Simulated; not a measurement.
# NiO2: a trial structure relaxed, part 2 of 3

Aim: relax NiO2 from this start, AlB2 type (P6/mmm, No. 191), and see where it ends.

DFT PBE, scalar-relativistic, plane waves, PAW. Earlier steps stand in the parts before.

**3. Coarse relaxation**

input.yaml reads:

```yaml
crystal:
  lattice:
    - [3.4505430066, 0.0, 0.0]
    - [-1.7252715033, 2.9882579006, 0.0]
    - [0.0, 0.0, 3.7256693593]
  atoms:
    - { symbol: Ni, position: [0.0, 0.0, 0.0], spin: 1.44 }
    - { symbol: O, position: [0.3333333333, 0.6666666667, 0.5], spin: 0.31 }
    - { symbol: O, position: [0.6666666667, 0.3333333333, 0.5], spin: 0.31 }
basis:
  ecutwfc: 420
kpoints:
  mp_grid: { grid: [6, 6, 6] }
hamiltonian:
  xc: pbe
scf:
  occupations: { method: gaussian, width: 0.1 }
  lower_state_search: "off"
output:
  forces: true
  stress: true
  eigenvalues: true
  populations: true
magnetization:
  spin_polarized: true
relax:
  adjacent_minimum: "off"
  f_tol: 0.04
  max_steps: 70
  cell: { stress_tol: 0.4 }
```

Command:

```
$ dft run input.yaml --threads 1 --pin off --max-ram 2560MiB --backend cpu --events-out ev --progress --plain --runs-dir out
```

The program printed:

```text
Warning: RAYON_NUM_THREADS=1 ignored (pool sized by the plan → 1); use --threads N
Engine: dft, x86_64-unknown-linux-gnu
Pseudopotentials: kind: paw
Pseudopotential: Ni, paw, valence charge 18, recommended cutoff 420 eV (normal), Ni.paw
Pseudopotential: O, paw, valence charge 6, recommended cutoff 420 eV (normal), O.paw
Functional definition: PBE
  parameter kappa = 0.804
  parameter beta = 0.06672455060314922
  exchange = pbe_x(kappa = kappa, mu = beta*pi^2/3)
  correlation = pbe_c(beta = beta)
Crystal: 3 atoms, lattice volume = 38.416 Å³
Basis set: ecut = 420 eV, 757 PW (Γ), exchange–correlation on 48×48×50 points (8 copies of the dense FFT grid, shifted against one another)
Bands: 21, of which v1, the nominal top of the filled ones, is band 15 counted from 1 (14 counted from 0)
Symmetry: 24 space group operations
Space group: P6/mmm (ITA 191), of the structure as read, at distance tolerance 3.4e-5 Å
Magnetic group: BNS 191.233 (UNI 1463), of the structure as read, at distance tolerance 3.4e-5 Å
k-points: 28 of 216
Non-local potential: Ni, projectors of the file, l = 0: 3, l = 1: 2, l = 2: 3, l = 3: 1
Non-local potential: O, projectors of the file, l = 0: 2, l = 1: 2, l = 2: 1
PAW form: soft (Blöchl's): semilocal exchange-correlation on the pseudo side does not see the compensation charge
PAW one-centre angular grid: Ni, 590 points (default); XC on 64 Gauss nodes
PAW one-centre angular grid: O, 110 points (default); XC on 64 Gauss nodes
Initial density: superposition of atomic densities (chi_scale 0.1, normalization cell, long waves kept (reshape's long-wave potential 0.06 eV rms))
Starting moments: Σ|m| = 2.06 μB on 3 of 3 sites
Initial wavefunctions: pseudopotential atomic-orbital guess
Functional: x = pbe(κ = 0.804, μ = 0.2195149727645171), c = pbe(β = 0.06672455060314922)
SCF iter   1: F=—  HF=-6982.902597 eV  |F-HF|=—  |Δ(HF+E_count)|=         —  Δρ=3.37e-1 (↑1.65e-1 ↓3.37e-1)  dr2=8.51e1  dr2_m=3.92e0  M=0.289 μB ∫|m|=0.356 μB  β_m=0.30  ethr=3.10e-3  ⟨swp⟩=4.4  Hψ=4871  notcnv=0
preconditioner: auto → none  [metal: Δε(μ)=0.053 eV  Ē_g=12.674 eV  σ=0.100 eV  W_gap=0.28  n_scr=8 (ndim 8)  ℏωp=28.1 eV  f_vac=0.000  D(μ)=1.25/eV (n_scr^D=8)  sad-step TF]
SCF iter   2: F=—  HF=-6967.022824 eV  |F-HF|=—  |Δ(HF+E_count)|=    1.59e1  Δρ=1.36e-1 (↑6.08e-2 ↓1.36e-1)  dr2=1.65e1  dr2_m=1.27e0  M=0.567 μB ∫|m|=0.587 μB  β_m=0.30  ethr=3.10e-3  ⟨swp⟩=4.0  Hψ=3416  notcnv=0  defer=81
SCF iter   3: F=—  HF=-6973.884250 eV  |F-HF|=—  |Δ(HF+E_count)|=    6.86e0  Δρ=5.35e-1 (↑1.59e-1 ↓5.35e-1)  dr2=1.43e2  dr2_m=1.87e1  M=4.069 μB ∫|m|=4.072 μB  β_m=0.30  ethr=3.10e-3  ⟨swp⟩=3.1  Hψ=2580  notcnv=0  defer=77
SCF iter   4: F=—  HF=-6969.334206 eV  |F-HF|=—  |Δ(HF+E_count)|=    4.55e0  Δρ=2.65e-1 (↑7.80e-2 ↓2.65e-1)  dr2=3.74e1  dr2_m=5.08e0  M=0.278 μB ∫|m|=0.302 μB  β_m=0.30  ethr=3.10e-3  ⟨swp⟩=3.1  Hψ=3115  notcnv=0  defer=8
SCF iter   5: F=—  HF=-6986.950714 eV  |F-HF|=—  |Δ(HF+E_count)|=    1.76e1  Δρ=5.81e-1 (↑2.68e-1 ↓5.81e-1)  dr2=2.46e2  dr2_m=1.04e1  M=4.011 μB ∫|m|=4.011 μB  β_m=0.30  ethr=3.10e-3  ⟨swp⟩=4.0  Hψ=3107  notcnv=0  defer=76
SCF iter   6: F=—  HF=-6967.133667 eV  |F-HF|=—  |Δ(HF+E_count)|=    1.98e1  Δρ=2.62e-1 (↑6.57e-2 ↓2.62e-1)  dr2=2.92e1  dr2_m=6.08e0  M=0.294 μB ∫|m|=0.315 μB  β_m=0.30  ethr=3.10e-3  ⟨swp⟩=3.6  Hψ=3124  notcnv=0  defer=64
SCF iter   7: F=—  HF=-6965.656432 eV  |F-HF|=—  |Δ(HF+E_count)|=    1.48e0  Δρ=1.40e-1 (↑3.42e-2 ↓1.40e-1)  dr2=9.78e0  dr2_m=1.42e0  M=2.225 μB ∫|m|=2.241 μB  β_m=0.30  ethr=3.10e-3  ⟨swp⟩=3.1  Hψ=2205  notcnv=0  defer=76
SCF iter   8: F=—  HF=-6965.327201 eV  |F-HF|=—  |Δ(HF+E_count)|=   3.29e-1  Δρ=6.97e-2 (↑1.51e-2 ↓6.97e-2)  dr2=1.72e0  dr2_m=4.99e-1  M=1.415 μB ∫|m|=1.430 μB  β_m=0.30  ethr=3.10e-3  ⟨swp⟩=2.4  Hψ=1838  notcnv=0  defer=44
SCF iter   9: F=—  HF=-6965.302514 eV  |F-HF|=—  |Δ(HF+E_count)|=   2.47e-2  Δρ=3.40e-2 (↑1.16e-2 ↓3.40e-2)  dr2=4.17e-1  dr2_m=7.84e-2  M=1.805 μB ∫|m|=1.827 μB  β_m=1.00  ethr=3.10e-3  ⟨swp⟩=1.6  Hψ=1688  notcnv=0  defer=58
SCF iter  10: F=—  HF=-6965.322496 eV  |F-HF|=—  |Δ(HF+E_count)|=   2.00e-2  Δρ=3.85e-2 (↑2.08e-2 ↓3.85e-2)  dr2=9.16e-1  dr2_m=3.28e-2  M=1.874 μB ∫|m|=1.912 μB  β_m=1.00  ethr=1.39e-3  ⟨swp⟩=1.4  Hψ=1161  notcnv=0  defer=63
SCF iter  11: F=—  HF=-6965.338175 eV  |F-HF|=—  |Δ(HF+E_count)|=   1.57e-2  Δρ=4.49e-2 (↑2.88e-2 ↓4.49e-2)  dr2=1.36e0  dr2_m=2.56e-2  M=1.897 μB ∫|m|=1.943 μB  β_m=0.30  ethr=1.39e-3  ⟨swp⟩=1.3  Hψ=1131  notcnv=0  defer=63
SCF iter  12: F=—  HF=-6965.444591 eV  |F-HF|=—  |Δ(HF+E_count)|=   1.06e-1  Δρ=6.72e-2 (↑3.38e-2 ↓6.72e-2)  dr2=2.64e0  dr2_m=1.05e-1  M=1.956 μB ∫|m|=2.008 μB  β_m=0.30  ethr=1.39e-3  ⟨swp⟩=1.4  Hψ=1306  notcnv=0  defer=56
SCF iter  13: F=—  HF=-6965.343548 eV  |F-HF|=—  |Δ(HF+E_count)|=   1.01e-1  Δρ=3.73e-2 (↑3.04e-2 ↓3.73e-2)  dr2=1.14e0  dr2_m=7.72e-3  M=1.874 μB ∫|m|=1.922 μB  β_m=0.30  ethr=1.39e-3  ⟨swp⟩=1.7  Hψ=1449  notcnv=0  defer=54
SCF iter  14: F=—  HF=-6965.466741 eV  |F-HF|=—  |Δ(HF+E_count)|=   1.23e-1  Δρ=6.43e-2 (↑3.61e-2 ↓6.43e-2)  dr2=2.69e0  dr2_m=7.29e-2  M=1.942 μB ∫|m|=1.997 μB  β_m=0.30  ethr=1.39e-3  ⟨swp⟩=1.6  Hψ=1429  notcnv=0  defer=54
SCF iter  15: F=—  HF=-6965.469849 eV  |F-HF|=—  |Δ(HF+E_count)|=   3.11e-3  Δρ=6.05e-2 (↑3.82e-2 ↓6.05e-2)  dr2=2.57e0  dr2_m=4.42e-2  M=1.920 μB ∫|m|=1.978 μB  β_m=0.30  ethr=1.39e-3  ⟨swp⟩=1.0  Hψ=1285  notcnv=0  defer=54
Mixer restart at iter 15: flushing history
spin-set hold released at iteration 15 (site moments' squared step at or under half its running peak, from the soft ceiling on): the magnetisation degrees of freedom join the quasi-Newton model from the next iteration; the mixer history was flushed
SCF iter  16: F=—  HF=-6968.183253 eV  |F-HF|=—  |Δ(HF+E_count)|=    2.71e0  Δρ=2.77e-1 (↑7.53e-2 ↓2.77e-1)  dr2=3.55e1  dr2_m=6.08e0  M=0.236 μB ∫|m|=0.311 μB  β_m=0.12  ethr=1.39e-3  ⟨swp⟩=3.0  Hψ=2513  notcnv=0  defer=54  recentre
SCF iter  17: F=—  HF=-6965.327744 eV  |F-HF|=—  |Δ(HF+E_count)|=    2.86e0  Δρ=2.86e-2 (↑2.86e-2 ↓2.33e-2)  dr2=3.15e-1  dr2_m=3.22e-2  M=1.761 μB ∫|m|=1.810 μB  β_m=0.12  ethr=1.39e-3  ⟨swp⟩=3.0  Hψ=2820  notcnv=0  defer=76
SCF iter  18: F=—  HF=-6965.303543 eV  |F-HF|=—  |Δ(HF+E_count)|=   2.42e-2  Δρ=2.12e-2 (↑2.12e-2 ↓1.80e-2)  dr2=3.82e-2  dr2_m=8.77e-2  M=1.732 μB ∫|m|=1.773 μB  β_m=0.33  ethr=1.05e-3  ⟨swp⟩=1.9  Hψ=1712  notcnv=0  defer=57
SCF iter  19: F=—  HF=-6965.321389 eV  |F-HF|=—  |Δ(HF+E_count)|=   1.78e-2  Δρ=2.56e-2 (↑7.34e-3 ↓2.56e-2)  dr2=7.93e-2  dr2_m=9.28e-2  M=1.817 μB ∫|m|=1.859 μB  β_m=0.60  ethr=1.27e-4  ⟨swp⟩=2.1  Hψ=1546  notcnv=0  defer=57
SCF iter  20: F=—  HF=-6965.410539 eV  |F-HF|=—  |Δ(HF+E_count)|=   8.92e-2  Δρ=7.43e-2 (↑1.12e-2 ↓7.43e-2)  dr2=2.44e0  dr2_m=4.12e-1  M=1.605 μB ∫|m|=1.647 μB  β_m=0.29  ethr=1.27e-4  ⟨swp⟩=2.5  Hψ=2280  notcnv=0  defer=57  recentre
SCF iter  21: F=—  HF=-6965.334500 eV  |F-HF|=—  |Δ(HF+E_count)|=   7.60e-2  Δρ=1.21e-2 (↑5.02e-3 ↓1.21e-2)  dr2=9.38e-2  dr2_m=4.92e-3  M=1.898 μB ∫|m|=1.951 μB  β_m=0.37  ethr=1.27e-4  ⟨swp⟩=2.1  Hψ=2141  notcnv=0  defer=58
SCF iter  22: F=—  HF=-6965.332467 eV  |F-HF|=—  |Δ(HF+E_count)|=   2.03e-3  Δρ=5.40e-3 (↑1.75e-3 ↓5.40e-3)  dr2=1.68e-2  dr2_m=1.33e-3  M=1.890 μB ∫|m|=1.944 μB  β_m=0.63  ethr=1.27e-4  ⟨swp⟩=1.0  Hψ=1350  notcnv=0  defer=57
SCF iter  23: F=—  HF=-6965.332103 eV  |F-HF|=—  |Δ(HF+E_count)|=   3.64e-4  Δρ=1.88e-3 (↑4.34e-4 ↓1.88e-3)  dr2=1.53e-3  dr2_m=2.03e-4  M=1.885 μB ∫|m|=1.940 μB  β_m=0.68  ethr=5.60e-5  ⟨swp⟩=1.0  Hψ=1119  notcnv=0  defer=57
SCF iter  24: F=—  HF=-6965.332050 eV  |F-HF|=—  |Δ(HF+E_count)|=   5.32e-5  Δρ=2.61e-4 (↑5.94e-5 ↓2.61e-4)  dr2=6.23e-6  dr2_m=7.90e-6  M=1.883 μB ∫|m|=1.938 μB  β_m=0.84  ethr=5.11e-6  ⟨swp⟩=1.0  Hψ=1119  notcnv=0  defer=57
SCF iter  25: F=—  HF=-6965.332030 eV  |F-HF|=—  |Δ(HF+E_count)|=   1.98e-5  Δρ=4.63e-4 (↑8.79e-5 ↓4.63e-4)  dr2=9.62e-5  dr2_m=1.41e-5  M=1.888 μB ∫|m|=1.942 μB  β_m=0.84  ethr=2.08e-8  ⟨swp⟩=2.1  Hψ=1780  notcnv=0  defer=57
SCF iter  26: F=—  HF=-6965.332027 eV  |F-HF|=—  |Δ(HF+E_count)|=   3.04e-6  Δρ=9.66e-5 (↑2.75e-5 ↓9.66e-5)  dr2=5.45e-6  dr2_m=7.30e-7  M=1.887 μB ∫|m|=1.941 μB  β_m=0.60  ethr=2.08e-8  ⟨swp⟩=2.1  Hψ=1447  notcnv=0  defer=57
iter 27 did not close the SCF: its close was put off for a magnetic moment that had not settled (scf_convergence_deferred on its scf_iter line)
SCF iter  27: F=-6965.332027 eV  HF=-6965.332027 eV  |F-HF|=3.69e-9  |Δ(HF+E_count)|=   2.88e-7  Δρ=1.50e-5 (↑3.20e-6 ↓1.50e-5)  dr2=1.27e-8  dr2_m=2.54e-8  M=1.887 μB ∫|m|=1.942 μB  β_m=0.70  ethr=3.33e-10  ⟨swp⟩=7.2  Hψ=5203  notcnv=0
SCF iter  28: F=-6965.332027 eV  HF=-6965.332027 eV  |F-HF|=9.02e-9  |Δ(HF+E_count)|=   8.41e-9  Δρ=5.67e-6 (↑1.38e-6 ↓5.67e-6)  dr2=1.09e-8  dr2_m=3.12e-9  M=1.887 μB ∫|m|=1.942 μB  ethr=4.24e-11  ⟨swp⟩=1.6  Hψ=3586  notcnv=0
SCF 1 converged in 28 iterations: F = -6965.332027 eV  dr2 = 1.09e-8
relax step   1: F+E_penalty+E_count = -6965.33202695 eV  Δ(F+E_penalty+E_count) = +0.000e0 eV  max|allowed force component| = 7.401e-17 eV/Å  Δτ_max = 0.0000 Å  P = -13.520 GPa  Ω = 38.416 Å³  (28 SCF iters, dr2 threshold 1.00e-7 eV, accepted)
[... from here on, the SCF cycles and remarks between the steps are left out ...]
relax step   2: F+E_penalty+E_count = -6965.68793551 eV  Δ(F+E_penalty+E_count) = -3.559e-1 eV  max|allowed force component| = 2.591e-16 eV/Å  Δτ_max = 0.0000 Å  P = -11.644 GPa  Ω = 36.068 Å³  energy of the carried Pulay correction = +1.129e-2 eV  (13 SCF iters, dr2 threshold 3.00e-7 eV, accepted)
relax step   3: F+E_penalty+E_count = -6966.01854000 eV  Δ(F+E_penalty+E_count) = -3.306e-1 eV  max|allowed force component| = 2.591e-16 eV/Å  Δτ_max = 0.0000 Å  P = -9.838 GPa  Ω = 34.030 Å³  energy of the carried Pulay correction = +2.179e-2 eV  (14 SCF iters, dr2 threshold 3.00e-7 eV, accepted)
relax step   4: F+E_penalty+E_count = -6966.32823908 eV  Δ(F+E_penalty+E_count) = -3.097e-1 eV  max|allowed force component| = 1.604e-16 eV/Å  Δτ_max = 0.0000 Å  P = -7.982 GPa  Ω = 32.195 Å³  energy of the carried Pulay correction = +3.185e-2 eV  (13 SCF iters, dr2 threshold 3.00e-7 eV, accepted)
relax step   5: F+E_penalty+E_count = -6966.61124094 eV  Δ(F+E_penalty+E_count) = -2.830e-1 eV  max|allowed force component| = 2.899e-16 eV/Å  Δτ_max = 0.0000 Å  P = -6.882 GPa  Ω = 30.673 Å³  energy of the carried Pulay correction = +4.089e-2 eV  (13 SCF iters, dr2 threshold 3.00e-7 eV, accepted)
relax step   6: F+E_penalty+E_count = -6966.82772603 eV  Δ(F+E_penalty+E_count) = -2.165e-1 eV  max|allowed force component| = 4.934e-17 eV/Å  Δτ_max = 0.0000 Å  P = -3.820 GPa  Ω = 28.952 Å³  energy of the carried Pulay correction = +5.122e-2 eV  (12 SCF iters, dr2 threshold 3.00e-7 eV, accepted)
relax step   7: F+E_penalty+E_count = -6966.92341800 eV  Δ(F+E_penalty+E_count) = -9.569e-2 eV  max|allowed force component| = 4.318e-16 eV/Å  Δτ_max = 0.0000 Å  P = -0.029 GPa  Ω = 27.481 Å³  energy of the carried Pulay correction = +6.051e-2 eV  (16 SCF iters, dr2 threshold 3.00e-7 eV, accepted)
relax step   8: F+E_penalty+E_count = -6966.92608168 eV  Δ(F+E_penalty+E_count) = -2.664e-3 eV  max|allowed force component| = 3.701e-17 eV/Å  Δτ_max = 0.0000 Å  P = -0.040 GPa  Ω = 27.381 Å³  energy of the carried Pulay correction = +6.131e-2 eV  (10 SCF iters, dr2 threshold 3.00e-7 eV, accepted)
relax step   9: F+E_penalty+E_count = -6966.91558086 eV  Δ(F+E_penalty+E_count) = +1.050e-2 eV  max|allowed force component| = 9.869e-17 eV/Å  Δτ_max = 0.0000 Å  P = -0.620 GPa  Ω = 27.381 Å³  stress off target by 8.46e-1 GPa  SCF on the basis re-selected at this cell (its energy is not comparable with the rows above)  (8 SCF iters)
relax step  10: F+E_penalty+E_count = -6966.91676812 eV  Δ(F+E_penalty+E_count) = -1.187e-3 eV  max|allowed force component| = 4.009e-16 eV/Å  Δτ_max = 0.0000 Å  P = +0.138 GPa  Ω = 27.237 Å³  energy of the carried Pulay correction = +9.179e-4 eV  (8 SCF iters, dr2 threshold 3.00e-7 eV, accepted)
relax step  11: F+E_penalty+E_count = -6966.91591164 eV  Δ(F+E_penalty+E_count) = +8.565e-4 eV  max|allowed force component| = 3.084e-16 eV/Å  Δτ_max = 0.0000 Å  P = +0.089 GPa  Ω = 27.237 Å³  stress off target by 9.21e-2 GPa  SCF on the basis re-selected at this cell (its energy is not comparable with the rows above)  (6 SCF iters)
basis re-selected at this cell: Δ(F+E_penalty+E_count) = +8.565e-4 eV, ΔP = -0.049 GPa vs the last step (what re-selecting the basis moved, of the pressure what is left beyond the Pulay correction that the steps carried, after the strain that the cell walked since its last selection, with what the two solves' SCF thresholds leave and, on support functions, any second-order correction that the steps lacked; it is no measure of the basis error at this ecutwfc). This SCF's stress stands 9.21e-2 GPa from its target on what of the cell is left free (relax.cell.stress_tol is 4.00e-1 GPa) and its largest allowed force component is 3.08e-16 eV/Å (relax.f_tol is 4.00e-2 eV/Å): within both
SCF converged after 6 iterations
Magnetization: 2.1449 μB (16.0725 up, 13.9275 down)
Absolute magnetization: 2.1918 μB (∫|ρ↑−ρ↓|, with the PAW one-centre terms)
Spin contamination: 0.0153 ħ² per cell (⟨S²⟩ above its minimum at these occupations)
Per-site moments (μB) at R_I (Å): [(1.3420132872508423, 0.9867194855585099), (0.3903451481030689, 0.8281354441074315), (0.3903451481030691, 0.8281354441074315)]
Free energy (F): -6966.915912 eV
Harris-Foulkes:  -6966.915912 eV  (|F-HF|=8.49e-10)
Internal energy: -6966.898253 eV  (E = F + TS)
E sigma→0 (E₀):  -6966.907083 eV
Entropy (-TS):   -0.017658 eV (-5.886 meV/atom)
Fermi energy:    10.790665 eV
--- Per-component energies (eV) ---
  E_band       = -384.546137
  E_kinetic    = 618.150358
  E_local      = -4478.199062  (includes V_loc(G=0)·N_el)
  E_nonlocal   = 742.869890
  E_hartree    = 1813.555346
  E_xc         = -226.743448
  E_vxc        = -290.149533  (∫ρ·V_xc dr)
  E_paw        = -1949.176743  (= ΣΔE_a)
  E_vpaw       = -604.331845  (= ΣTr[D̂ρ^β])
  E_aug_tail   = 0.004821  (compensation charges beyond the density's cutoff)
  E_ewald      = -3487.359416
  E_smearing   = -0.017658  (= −TS)
  E_closure    = -0.000000  (closes the sum)
  Σ components = -6966.915912   (vs F -6966.915912, Δ=0.00e0)
--- Forces (eV/Å), atoms counted from 1 ---
  atom   1  Ni     0.00000000     0.00000000     0.00000000
  atom   2  O      0.00000000     0.00000000     0.00000000
  atom   3  O     -0.00000000    -0.00000000    -0.00000000
  max |Σ_I F_I| component: 1.85e-17 eV/Å
--- Stress (GPa, compression-positive) ---
        0.092142      -0.000000      -0.000000
        0.000000       0.092142       0.000000
       -0.000000       0.000000       0.083328
  P = ⅓ Tr σ = 0.0892 GPa (0.892 kbar)
--- Band table (eV; the first three rows and the last of 56) ---
  k-point 0 ↑: bands = ["-93.2451", "-53.6863", "-53.6863", "-53.4824", "-10.0832", "-4.8564", "4.7825", "4.7825", "7.7162", "8.0757", "8.9573", "8.9573", "9.3095", "9.3095", "9.5727", "9.5727", "10.5697", "13.1263", "24.2867", "24.2867", "25.4874"]
  k-point 1 ↑: bands = ["-93.2437", "-53.6848", "-53.6848", "-53.4994", "-9.8587", "-4.7298", "5.0364", "5.0364", "6.3776", "8.1002", "8.1002", "8.3483", "9.3799", "9.3799", "10.0290", "10.2630", "10.2630", "14.3160", "24.4870", "24.4870", "24.9452"]
  k-point 2 ↑: bands = ["-93.2407", "-53.6819", "-53.6819", "-53.5333", "-9.3605", "-4.4606", "4.1746", "5.6583", "5.6583", "7.3946", "7.3946", "8.8760", "8.8760", "9.0107", "9.3554", "11.1809", "11.1809", "16.1976", "22.4888", "24.9218", "24.9218"]
  k-point 27 ↓: bands = ["-91.6104", "-52.0598", "-52.0465", "-52.0465", "-6.4179", "-6.4179", "4.5304", "6.3042", "6.3042", "8.0921", "8.0921", "10.5161", "10.6924", "10.6924", "11.3964", "11.3964", "12.7885", "16.9016", "18.9491", "23.1985", "23.1985"]
--- Relaxed structure (9 steps of the walk, 9 accepted, 2 SCFs on fresh bases) ---
  F+E_penalty+E_count = -6966.91591164 eV   max|allowed force component| = 3.084e-16 eV/Å   (the final SCF, on the basis selected at the relaxed cell)
  cell:  # Å, volume = 27.2373 Å³
    - [3.477267066042879, -9.27310523535132e-34, 0.0]
    - [-1.7386335330214395, 3.0114016149361147, 0.0]
    - [0.0, 0.0, 2.6010981562488174]
  atoms:
    - { symbol: Ni, position: [6.940070179792615e-35, -2.864441064491321e-35, 0.0] }
    - { symbol: O, position: [0.33333333333333337, 0.6666666666666667, 0.5] }
    - { symbol: O, position: [0.6666666666666665, 0.33333333333333337, 0.5] }
--- Löwdin populations: 3 sites ---
  site symbol       q [e]    m [muB]
     0     Ni     16.9374     1.2894
     1      O      6.4751     0.4341
     2      O      6.4751     0.4341
  spilling = 0.003744 (of n_electrons = 30.000000)
```

Wall time 23 s (1 thread of Intel Xeon 6975P-C (Granite Rapids), shared host); peak memory 0.35 GiB.

Step by step:

```
step  E - E(step 1) (eV/cell)  largest force component (eV/Å)  pressure (GPa)  volume (Å³)
   1                   0.0000                          0.0000          -13.52        38.42
   2                  -0.3559                          0.0000          -11.64        36.07
   3                  -0.6865                          0.0000           -9.84        34.03
   4                  -0.9962                          0.0000           -7.98        32.20
   5                  -1.2792                          0.0000           -6.88        30.67
   6                  -1.4957                          0.0000           -3.82        28.95
   7                  -1.5914                          0.0000           -0.03        27.48
   8                  -1.5941                          0.0000           -0.04        27.38
   9                  -1.5836                          0.0000           -0.62        27.38
  10                  -1.5847                          0.0000            0.14        27.24
  11                  -1.5839                          0.0000            0.09        27.24
```

Step 1 is the start. Steps 9, 11 each repeat the geometry before them on a plane-wave basis chosen anew, so the energy can jump there without any move.

|  | before | after | change |
| --- | --- | --- | --- |
| a (Å) | 3.451 | 3.477 | +0.8 % |
| b (Å) | 3.451 | 3.477 | +0.8 % |
| c (Å) | 3.726 | 2.601 | -30.2 % |
| volume (Å³/atom) | 12.81 | 9.08 | -29.1 % |
| shortest distance (Å) | 1.992 | 2.008 | +0.8 % |
| space group (0.01 Å) | P6/mmm | P6/mmm | same |

The run keeps the 24 symmetry operations of the start, so it could not have lowered the symmetry.

Site by site:

| atom | moment in the atom's sphere (μB) | Löwdin electrons |
| --- | --- | --- |
| Ni1 | 1.34 | 16.94 |
| O2 | 0.39 | 6.48 |
| O3 | 0.39 | 6.48 |

[end of part 2 of 3]
